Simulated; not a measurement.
**Si37PO30 interface cell: levels of theory**

The task, for Si37PO30 interface cell: compare levels of theory.

Program: an electronic-structure code. Level of theory: DFT PBE, scalar-relativistic, plane waves, PAW, and further levels as typed in the inputs. These are calculated values, not measurements.

### 1 Starting point

It takes space group P1 (No. 1, triclinic). The conventional cell has a = 7.680 Å, b = 7.680 Å, c = 19.781 Å, α = 90.10°, β = 100.53°, γ = 90.00°. Around Si (site symmetry 1) lie 3 O at 1.63 to 1.65 Å. Si (site symmetry 1) is surrounded by 3 O at 1.61 to 1.66 Å. P (site symmetry 1) is surrounded by 2 O at 1.66 to 1.68 Å. Si (site symmetry 1) has 2 O at 1.65 to 1.68 Å as nearest neighbours. Around Si (site symmetry 1) lie 1 O at 1.69 Å. Around Si (site symmetry 1) lie 1 O at 1.68 Å. Si (site symmetry 1) is surrounded by 3 Si at 2.31 to 2.34 Å and 1 P at 2.37 Å. Si (site symmetry 1) is surrounded by 1 P at 2.35 Å and 3 Si at 2.42 to 2.47 Å. Only part of the 68 independent sites is listed.

The input asks for a charge of +1 e on the cell.

As a file:

```cif
data_structure
_symmetry_space_group_name_H-M 'P1'
_symmetry_Int_Tables_number 1
_cell_length_a 7.6800
_cell_length_b 7.6800
_cell_length_c 19.7814
_cell_angle_alpha 90.100
_cell_angle_beta 100.528
_cell_angle_gamma 90.000
_cell_volume 1147.11
loop_
_atom_site_label
_atom_site_type_symbol
_atom_site_symmetry_multiplicity
_atom_site_Wyckoff_symbol
_atom_site_fract_x
_atom_site_fract_y
_atom_site_fract_z
_atom_site_occupancy
Si1 Si 1 a 0.21263 0.32791 0.97490 1
Si2 Si 1 a 0.74619 0.17093 0.98028 1
P1 P 1 a 0.23698 0.72913 0.99421 1
Si3 Si 1 a 0.70975 0.78569 0.99189 1
Si4 Si 1 a 0.57465 0.25094 0.06136 1
Si5 Si 1 a 0.09626 0.24659 0.07265 1
Si6 Si 1 a 0.51674 0.74874 0.06781 1
Si7 Si 1 a 0.01298 0.76505 0.05949 1
Si8 Si 1 a 0.58234 0.49848 0.13464 1
Si9 Si 1 a 0.05865 0.50710 0.13052 1
Si10 Si 1 a 0.57002 0.00180 0.13475 1
Si11 Si 1 a 0.10448 0.99543 0.14166 1
Si12 Si 1 a 0.86076 0.50293 0.20846 1
Si13 Si 1 a 0.35175 0.49241 0.19890 1
Si14 Si 1 a 0.86283 0.00509 0.20072 1
Si15 Si 1 a 0.37726 0.98920 0.21478 1
Si16 Si 1 a 0.90259 0.76049 0.27483 1
Si17 Si 1 a 0.39413 0.72885 0.27736 1
Si18 Si 1 a 0.88390 0.24541 0.27528 1
Si19 Si 1 a 0.39721 0.25460 0.27592 1
Si20 Si 1 a 0.18169 0.74652 0.35196 1
Si21 Si 1 a 0.67976 0.74621 0.34082 1
Si22 Si 1 a 0.17065 0.24790 0.33952 1
Si23 Si 1 a 0.67772 0.25204 0.35250 1
Si24 Si 1 a 0.25341 0.01256 0.41351 1
Si25 Si 1 a 0.66400 0.98503 0.41351 1
Si26 Si 1 a 0.16531 0.48247 0.41436 1
Si27 Si 1 a 0.75857 0.51387 0.41598 1
O1 O 1 a 0.42220 0.27598 0.98903 1
O2 O 1 a 0.94366 0.12823 0.02044 1
Si28 Si 1 a 0.16905 0.01885 0.87749 1
Si29 Si 1 a 0.67806 0.48686 0.87837 1
Si30 Si 1 a 0.38482 0.24761 0.78917 1
Si31 Si 1 a 0.88565 0.74813 0.79220 1
Si32 Si 1 a 0.09312 0.49913 0.70282 1
Si33 Si 1 a 0.59620 0.99797 0.70249 1
Si34 Si 1 a 0.30277 0.74860 0.61466 1
Si35 Si 1 a 0.80385 0.24824 0.61458 1
Si36 Si 1 a 0.01251 0.99936 0.52669 1
Si37 Si 1 a 0.51373 0.49798 0.52709 1
O3 O 1 a 0.31270 0.08436 0.83073 1
O4 O 1 a 0.99931 0.90858 0.83538 1
O5 O 1 a 0.80997 0.58801 0.83457 1
O6 O 1 a 0.49506 0.41033 0.83197 1
O7 O 1 a 0.20977 0.34262 0.74510 1
O8 O 1 a 0.52087 0.15413 0.74565 1
O9 O 1 a 0.71250 0.84486 0.74735 1
O10 O 1 a 0.01909 0.65102 0.74845 1
O11 O 1 a 0.22596 0.59656 0.65888 1
O12 O 1 a 0.91730 0.40466 0.65838 1
O13 O 1 a 0.73047 0.09251 0.65823 1
O14 O 1 a 0.42101 0.90218 0.65829 1
O15 O 1 a 0.12169 0.84121 0.57161 1
O16 O 1 a 0.44356 0.65434 0.57209 1
O17 O 1 a 0.62142 0.33853 0.57164 1
O18 O 1 a 0.94682 0.15775 0.57199 1
O19 O 1 a 0.11448 0.20352 0.91089 1
O20 O 1 a 0.25829 0.88308 0.93779 1
O21 O 1 a 0.64290 0.63174 0.93467 1
O22 O 1 a 0.76450 0.31471 0.92065 1
O23 O 1 a 0.19493 0.53653 0.95422 1
O24 O 1 a 0.67849 0.97610 0.95012 1
O25 O 1 a 0.15111 0.06318 0.47787 1
O26 O 1 a 0.82748 0.93577 0.47789 1
O27 O 1 a 0.47220 0.99984 0.44199 1
O28 O 1 a 0.65462 0.56576 0.47982 1
O29 O 1 a 0.33187 0.43204 0.47709 1
O30 O 1 a 0.97651 0.49557 0.44506 1
```

### 2 Single point: Si37PO30 interface cell, no spin, charge +1

Contents of input.yaml:

```yaml
crystal:
  lattice:
    - [7.67999694, 3.523e-05, 0.00685155]
    - [3.523e-05, 7.6795939, -0.07897777]
    - [0.01731342, -3.86552167, 19.48918547]
  atoms:
    - { symbol: Si, position: [0.32791034, 0.23773037, 0.02509988] }
    - { symbol: Si, position: [0.17093296, 0.76591163, 0.01972326] }
    - { symbol: P, position: [0.7291293, 0.24277068, 0.00579209] }
    - { symbol: Si, position: [0.7856863, 0.71785357, 0.00810658] }
    - { symbol: Si, position: [0.25093781, 0.51328966, 0.93863909] }
    - { symbol: Si, position: [0.24658744, 0.02360598, 0.92735089] }
    - { symbol: Si, position: [0.74873961, 0.44893645, 0.93219154] }
    - { symbol: Si, position: [0.76504806, 0.95348531, 0.94050564] }
    - { symbol: Si, position: [0.49847593, 0.44770386, 0.86536053] }
    - { symbol: Si, position: [0.50710086, 0.92812827, 0.86947878] }
    - { symbol: Si, position: [0.00179745, 0.43527571, 0.86525168] }
    - { symbol: Si, position: [0.99543312, 0.96281226, 0.85833719] }
    - { symbol: Si, position: [0.50292866, 0.65230391, 0.79153905] }
    - { symbol: Si, position: [0.49241346, 0.15285229, 0.80109834] }
    - { symbol: Si, position: [0.00509205, 0.66210466, 0.79927783] }
    - { symbol: Si, position: [0.98920013, 0.16248278, 0.78522289] }
    - { symbol: Si, position: [0.76048558, 0.62775249, 0.72516553] }
    - { symbol: Si, position: [0.72885228, 0.11676508, 0.72263813] }
    - { symbol: Si, position: [0.24541196, 0.60861492, 0.72471527] }
    - { symbol: Si, position: [0.25459637, 0.12129129, 0.72408246] }
    - { symbol: Si, position: [0.74652242, 0.82972878, 0.64803529] }
    - { symbol: Si, position: [0.74620615, 0.338942, 0.65918038] }
    - { symbol: Si, position: [0.24790076, 0.83112613, 0.66047952] }
    - { symbol: Si, position: [0.25204281, 0.32522138, 0.64749858] }
    - { symbol: Si, position: [0.0125601, 0.83990461, 0.58649046] }
    - { symbol: Si, position: [0.98503162, 0.2504935, 0.58649283] }
    - { symbol: Si, position: [0.48246938, 0.75094927, 0.58564343] }
    - { symbol: Si, position: [0.51387183, 0.3425979, 0.58402376] }
    - { symbol: O, position: [0.27597617, 0.4331614, 0.01096529] }
    - { symbol: O, position: [0.12823497, 0.92321212, 0.97955602] }
    - { symbol: Si, position: [0.01885018, 0.2915567, 0.1225097] }
    - { symbol: Si, position: [0.4868627, 0.79969696, 0.12163252] }
    - { symbol: Si, position: [0.2476097, 0.59564915, 0.21082895] }
    - { symbol: Si, position: [0.74813421, 0.09344488, 0.20779649] }
    - { symbol: Si, position: [0.49913379, 0.39030457, 0.29718058] }
    - { symbol: Si, position: [0.99797284, 0.89371484, 0.29751119] }
    - { symbol: Si, position: [0.74859806, 0.68810797, 0.38533941] }
    - { symbol: Si, position: [0.24824353, 0.18926188, 0.38541566] }
    - { symbol: Si, position: [0.99936152, 0.48582375, 0.47331427] }
    - { symbol: Si, position: [0.49798329, 0.98664069, 0.47291067] }
    - { symbol: O, position: [0.0843556, 0.48196735, 0.16926785] }
    - { symbol: O, position: [0.90858166, 0.16392674, 0.16461992] }
    - { symbol: O, position: [0.5880144, 0.97540372, 0.16542902] }
    - { symbol: O, position: [0.41033219, 0.66309062, 0.16803043] }
    - { symbol: O, position: [0.34262355, 0.46466946, 0.25489809] }
    - { symbol: O, position: [0.15413421, 0.77521978, 0.25434967] }
    - { symbol: O, position: [0.84485754, 0.96514975, 0.25265131] }
    - { symbol: O, position: [0.65102368, 0.27063939, 0.25155111] }
    - { symbol: O, position: [0.59656216, 0.56708391, 0.34112271] }
    - { symbol: O, position: [0.40465929, 0.25892164, 0.34162478] }
    - { symbol: O, position: [0.09251262, 0.07223717, 0.34177131] }
    - { symbol: O, position: [0.90218128, 0.76271913, 0.34171259] }
    - { symbol: O, position: [0.84120589, 0.55007458, 0.42838656] }
    - { symbol: O, position: [0.65434191, 0.87147859, 0.42791416] }
    - { symbol: O, position: [0.33853478, 0.0497878, 0.42836424] }
    - { symbol: O, position: [0.15775298, 0.37482621, 0.42800766] }
    - { symbol: O, position: [0.20351683, 0.20358575, 0.08910763] }
    - { symbol: O, position: [0.88307679, 0.32049939, 0.06221132] }
    - { symbol: O, position: [0.63173705, 0.70822399, 0.06532649] }
    - { symbol: O, position: [0.31471222, 0.84385036, 0.07934891] }
    - { symbol: O, position: [0.53652739, 0.24071432, 0.04578072] }
    - { symbol: O, position: [0.97609774, 0.72836835, 0.04987736] }
    - { symbol: O, position: [0.06317642, 0.67323251, 0.52212503] }
    - { symbol: O, position: [0.93577478, 0.3495961, 0.52211379] }
    - { symbol: O, position: [0.9998354, 0.03020313, 0.55800789] }
    - { symbol: O, position: [0.56576276, 0.17480441, 0.52018493] }
    - { symbol: O, position: [0.43204394, 0.85478044, 0.52290867] }
    - { symbol: O, position: [0.49556578, 0.53144814, 0.55494105] }
total_charge: 1
scf:
  occupations: { method: gaussian, width: 0.02 }
output:
  forces: true
  stress: false
  eigenvalues: true
kpoints:
  mp_grid: { grid: [2, 2, 1] }
hamiltonian:
  xc: pbe
```

The run is started by

```
> dft run input.yaml --threads 8 --pin off --max-ram 32768MiB --backend cpu --events-out ev --progress --plain --runs-dir out
```

Log, shortened:

```text
Warning: RAYON_NUM_THREADS=8 ignored (pool sized by the plan → 8); use --threads N
[...]
Pseudopotentials: kind: paw
Pseudopotential: Si, paw, valence charge 4, recommended cutoff 420 eV (normal), Si.paw
Pseudopotential: P, paw, valence charge 5, recommended cutoff 420 eV (normal), P.paw
Pseudopotential: O, paw, valence charge 6, recommended cutoff 420 eV (normal), O.paw
Functional definition: PBE
[...]
Crystal: 68 atoms, lattice volume = 1147.112 Å³
Basis set: ecut = 420 eV, 22421 PW (Γ), exchange–correlation on 108×108×270 points (8 copies of the dense FFT grid, shifted against one another)
Bands: 234, of which v1, the nominal top of the filled ones, is band 166 counted from 1 (165 counted from 0)
Symmetry: 1 space group operations
Space group: P1 (ITA 1), of the structure as read, at distance tolerance 1.0e-4 Å
k-points: 4
[...]
SCF iter   1: F=—  HF=-41348.607517 eV  |F-HF|=—  |Δ(HF+E_count)|=         —  Δρ=7.65e-3  dr2=4.26e0  ethr=1.77e-3  ⟨swp⟩=7.5  Hψ=4971  notcnv=0  defer=80
[...]
SCF iter  11: F=-41347.797190 eV  HF=-41347.797191 eV  |F-HF|=6.85e-8  |Δ(HF+E_count)|=   6.50e-8  Δρ=3.04e-6  dr2=9.77e-8  ethr=3.01e-11  ⟨swp⟩=17.8  Hψ=4218  notcnv=0
[...]
SCF converged after 11 iterations
Free energy (F): -41347.797190 eV
[...]
E sigma→0 (E₀):  -41347.797190 eV
Fermi energy:    4.852132 eV
[...]
--- Forces (eV/Å), atoms counted from 1 ---
  atom   1  Si    -1.19817825     0.07288544    -0.26847016
  atom   2  Si     0.24282342    -0.00084865     0.23183065
  atom   3  P     -0.03245548     0.10076717     0.89956514
  atom   4  Si     0.01438960    -0.04563433     0.94751400
  atom   5  Si    -0.01226554     0.09335354     0.03261058
  atom   6  Si     0.09717412    -0.06977271     0.07846369
  atom   7  Si    -0.04672510     0.11379547     0.06507072
  atom   8  Si     0.00042476     0.03208827    -0.07394545
[...]
--- Band table (eV) ---
[...]
```

Wall time 18 s (8 threads of Arm Neoverse V1, shared host); peak memory 5.1 GiB.

### 3 Single point: LDA

Edit input.yaml of step 2 so:

```diff
@@ -84,2 +84,2 @@
 hamiltonian:
-  xc: pbe
+  xc: lda
```

The run is started by

```
> dft run input.yaml --threads 8 --pin off --max-ram 32768MiB --backend cpu --events-out ev --progress --plain --runs-dir out
```

Log, shortened:

```text
Warning: RAYON_NUM_THREADS=8 ignored (pool sized by the plan → 8); use --threads N
[...]
[... 4 set-up lines as earlier in the session ...]
Functional definition: SPW92
[...]
Crystal: 68 atoms, lattice volume = 1147.112 Å³
Basis set: ecut = 420 eV, 22421 PW (Γ)
Bands: 234, of which v1, the nominal top of the filled ones, is band 166 counted from 1 (165 counted from 0)
[... 2 set-up lines as earlier in the session ...]
k-points: 4
[...]
SCF iter   1: F=—  HF=-39949.157867 eV  |F-HF|=—  |Δ(HF+E_count)|=         —  Δρ=5.92e-3  dr2=4.10e0  ethr=1.77e-3  ⟨swp⟩=7.5  Hψ=4983  notcnv=0  defer=98
[...]
SCF iter  11: F=-39948.329986 eV  HF=-39948.329986 eV  |F-HF|=4.34e-9  |Δ(HF+E_count)|=   3.25e-7  Δρ=2.23e-6  dr2=9.40e-8  ethr=3.01e-11  ⟨swp⟩=17.2  Hψ=4193  notcnv=0
[...]
SCF converged after 11 iterations
Free energy (F): -39948.329986 eV
[...]
E sigma→0 (E₀):  -39948.329986 eV
Fermi energy:    4.569434 eV
[...]
--- Forces (eV/Å), atoms counted from 1 ---
  atom   1  Si    -1.13724355     0.23863004     0.05399055
  atom   2  Si     0.08820577     0.24351120     0.44574498
  atom   3  P     -0.08566093     0.16208101     1.27492954
  atom   4  Si     0.08205054    -0.18038959     1.32050754
  atom   5  Si     0.00650908    -0.04375325     0.33562674
  atom   6  Si    -0.08594359    -0.24040140     0.30863037
  atom   7  Si    -0.04111032     0.12178842     0.13243190
  atom   8  Si     0.04627075     0.06605266    -0.03327266
[...]
--- Band table (eV) ---
[...]
```

Run time: 17 s. Hardware: 8 threads of Arm Neoverse V1, shared host; peak memory 5 GiB.

### 4 Single point: HSE06

Edit input.yaml of step 3 so:

```diff
@@ -84,2 +84,2 @@
 hamiltonian:
-  xc: lda
+  xc: hse06
```

The run is started by

```
> dft run input.yaml --threads 8 --pin off --max-ram 32768MiB --backend cpu --events-out ev --progress --plain --runs-dir out
```

Log, shortened:

```text
Warning: RAYON_NUM_THREADS=8 ignored (pool sized by the plan → 8); use --threads N
[...]
[... 4 set-up lines as earlier in the session ...]
Functional definition: HSE06
[...]
Crystal: 68 atoms, lattice volume = 1147.112 Å³
Basis set: ecut = 420 eV, 22421 PW (Γ), exchange–correlation on 108×108×270 points (8 copies of the dense FFT grid, shifted against one another)
Bands: 234, of which v1, the nominal top of the filled ones, is band 166 counted from 1 (165 counted from 0)
[... 2 set-up lines as earlier in the session ...]
k-points: 4
[...]
hybrid SCF converged: 3 outer / 18 inner (+8 warm-up), last move |dexx| = 2.02e-9 eV, tail = 1.73e-9 eV
Stability not checked: this state was not tested for a lower state beside it, because the functional holds exact exchange (a hybrid, or Hartree-Fock), whose exchange loop this test does not read (fock_operator; see scf.lower_state_search)
Free energy (F): -41362.244832 eV
Frozen-core exchange: fock
[...]
E sigma→0 (E₀):  -41362.244832 eV
Fermi energy:    4.677004 eV
[...]
--- Forces (eV/Å), atoms counted from 1 ---
  atom   1  Si    -1.27182834     0.42708813     0.09001581
  atom   2  Si     0.05289175     0.42167872     0.44206894
  atom   3  P     -0.10316259     0.19723235     1.58001505
  atom   4  Si     0.09131383    -0.16007794     1.53534775
  atom   5  Si    -0.00000166    -0.10335394     0.46004293
  atom   6  Si    -0.16837143    -0.41418447     0.43326510
  atom   7  Si    -0.04990746     0.17463860     0.13081808
  atom   8  Si    -0.02056133     0.09919051    -0.06402623
[...]
--- Band table (eV) ---
[...]
```

Wall time 11 min (8 threads of Arm Neoverse V1, shared host); peak memory 22 GiB.

### 5 Results

| step | level | energy (eV) | gap on the mesh (eV) | time |
| --- | --- | --- | --- | --- |
| 2 | PBE | -41347.797 | 0.73 | 18 s |
| 3 | LDA | -39948.330 | 0.66 | 17 s |
| 4 | HSE06 | -41362.245 | 1.33 | 11 min |

Totals of different systems or levels have different zeros; only balanced differences at one level mean anything.

In words: The gap on the mesh runs from 0.66 eV with LDA to 1.33 eV with HSE06.
